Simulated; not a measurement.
# Ba2TaO6: a short molecular-dynamics run

What does Ba2TaO6 do over 8 steps of 1.5 fs under a Langevin thermostat at 2000 K? The cell is a defect cell of 9 atoms, taken as it stands, without a relaxation.

All numbers below are computed with an electronic-structure code (DFT PBE, plane waves, PAW, scalar-relativistic, no spin polarisation).

### 1 The structure to begin with

The cell holds 9 atoms (Ba2O6Ta): a = 5.989 Å, b = 5.695 Å, c = 5.813 Å, α = 62.15°, β = 60.52°, γ = 63.78°.

As a file:

```
Ta Ba O
1.0
    -0.21830    4.35168    4.10858
     4.04916   -0.11337    4.00365
     4.00982    4.20741   -0.07403
Ta Ba O
1 2 6
Direct
  0.50341 0.49839 0.50556
  0.25574 0.25211 0.25291
  0.74630 0.74629 0.75005
  0.74778 0.25161 0.26117
  0.25018 0.74626 0.26260
  0.25281 0.73409 0.73912
  0.73709 0.26225 0.74199
  0.26337 0.26676 0.74163
  0.73821 0.73786 0.25883
```

### 2 The run

input.yaml

```yaml
crystal:
  lattice:
    - [-0.218302, 4.351676, 4.108575]
    - [4.049162, -0.113374, 4.003647]
    - [4.009822, 4.207407, -0.074033]
  atoms:
    - { symbol: Ta, position: [0.503408, 0.498387, 0.505558] }
    - { symbol: Ba, position: [0.255736, 0.252107, 0.25291] }
    - { symbol: Ba, position: [0.746303, 0.746288, 0.750052] }
    - { symbol: O, position: [0.747784, 0.251611, 0.261171] }
    - { symbol: O, position: [0.250182, 0.746264, 0.262601] }
    - { symbol: O, position: [0.252808, 0.734093, 0.739119] }
    - { symbol: O, position: [0.737092, 0.262254, 0.741987] }
    - { symbol: O, position: [0.263365, 0.266759, 0.741631] }
    - { symbol: O, position: [0.738214, 0.737859, 0.258834] }
kpoints:
  mp_grid: { grid: [3, 3, 3] }
magnetization:
  spin_polarized: false
scf:
  max_iter: 60
hamiltonian:
  pseudopotentials: { kind: paw }
  xc: pbe
basis:
  ecutwfc: 420
md:
  timestep: 1.5
  n_steps: 8
  ensemble: nvt_langevin
  temperature: 2000.0
  initial_velocities: maxwell_boltzmann
  seed: 497993
```

Run with:

```
$ dft run input.yaml --threads 2 --pin off --max-ram 2560MiB --backend cpu --events-out ev --progress --plain --runs-dir out
```

Log:

```text
Error: YAML parse error: `scf.occupations.method` is required: fixed only where the cell keeps a band gap throughout the run, explicit beside scf.occupations.values (under evaluate: without them), else a smearing such as fermi_dirac (scf.occupations.width is optional; its entry in the input reference gives the default)
```

It took 0.01 s on 2 threads of Arm Neoverse V1, shared host; peak memory 0.07 GiB.

The input was refused before any calculation.

### 3 What went wrong

The program refused the input before any cycle. Its message: «`scf.occupations.method` is required: fixed only where the cell keeps a band gap throughout the run, explicit beside scf.occupations.values (under evaluate: without them) ...»

A block that this kind of run needs isn't there.

The cure: type what the message asks for.

### 4 Summary of results

| quantity | value |
| --- | --- |
| outcome | refused |

In words: The run has to be repeated with the input mended.
